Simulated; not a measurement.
Debugging vertical spin-state energies of C₂H₆OSi, SMILES C[SiH2]C=O (unnamed code's Python interface).

The script, `spin_c2h6osi.py`:
```python
# -*- coding: utf-8 -*-
"""Vertical spin-state energies of C2H6OSi."""

import logging
import sys

import dft as az
from ase import Atoms

logging.basicConfig(stream=sys.stdout, format="%(name)s: %(message)s")
log = logging.getLogger("c2h6osi")
log.setLevel(logging.INFO)


def main():
    atoms = Atoms(["C", "Si", "C", "O", "H", "H", "H", "H", "H", "H"], positions=[
        (-0.8972, -0.603, -0.9109),
        (-0.2414, 0.1932, 0.6108),
        (1.5697, 0.5114, 0.4869),
        (2.2724, 0.2245, -0.5289),
        (-0.4754, -1.53, -1.1583),
        (-0.7921, 0.1079, -1.7907),
        (-1.9951, -0.7232, -0.8136),
        (-0.4953, -0.6773, 1.7614),
        (-0.9512, 1.4861, 0.9411),
        (2.0888, 0.9592, 1.4051),
    ])
    molecule = az.Crystal.molecule_from_ase(atoms)

    base = (
        molecule.calculation()
        .basis(gaussian="cc-pVTZ")
        .functional("PBE0")
        .charge(-1)
    )
    found = {}
    for unpaired in [0, 2]:
        summary = base.spin("collinear", total=unpaired).run(threads=1).report
        s = unpaired / 2
        found[unpaired] = summary["free_energy_ev"]
        log.info(f"2S+1 = {unpaired + 1}: E = {found[unpaired]:.5f} eV, <S^2> = {abs(summary['mean_field']['state']['spin_squared']):.3f} (pure state {s * (s + 1):.2f})")
    lowest = min(found, key=found.get)
    for unpaired, e in found.items():
        log.info(f"multiplicity {unpaired + 1}: {96.485332 * (e - found[lowest]):.1f} kJ/mol above the lowest")


if __name__ == "__main__":
    main()
```

```console
$ python spin_c2h6osi.py
Traceback (most recent call last):
  File "spin_c2h6osi.py", line 48, in <module>
    main()
    ~~~~^^
  File "spin_c2h6osi.py", line 38, in main
    summary = base.spin("collinear", total=unpaired).run(threads=1).report
              ~~~~~~~~~~~~~~~~~~~~~~~~~~~~~~~~~~~~~~~~~~^^^^^^^^^^^
  ...
dft.GaussianBasisError: a molecule whose nuclei and cores have a total charge of 40 cannot have a net charge of -1 together with 0 unpaired electrons
$ echo $?
1
```
(Library frames cut from the traceback.)

Find the fault and give the corrected script.

The fault: the net charge is wrong for this system. The correction:

```diff
--- before
+++ after
@@ -33,3 +33,2 @@
         .functional("PBE0")
-        .charge(-1)
     )
```

After the fix:

```console
$ python spin_c2h6osi.py
c2h6osi: 2S+1 = 1: E = -12089.22086 eV, <S^2> = 0.000 (pure state 0.00)
c2h6osi: 2S+1 = 3: E = -12087.08357 eV, <S^2> = 2.008 (pure state 2.00)
c2h6osi: multiplicity 1: 0.0 kJ/mol above the lowest
c2h6osi: multiplicity 3: 206.2 kJ/mol above the lowest
```

Total energies depend on the basis set; only differences at equal settings carry meaning. The geometry is a force-field or estimated start, not a minimum of this method, and the basis set is short of its limit. All parts are taken at fixed geometry, without zero-point energy. Timing: 20 s on 1 thread of Arm Neoverse V2, with other jobs on the host, peak memory 0.58 GiB.

(A comment or docstring line of the script was reworded after the run, the code is as it ran; lines on the test bed's own set-up are left out of the output.)
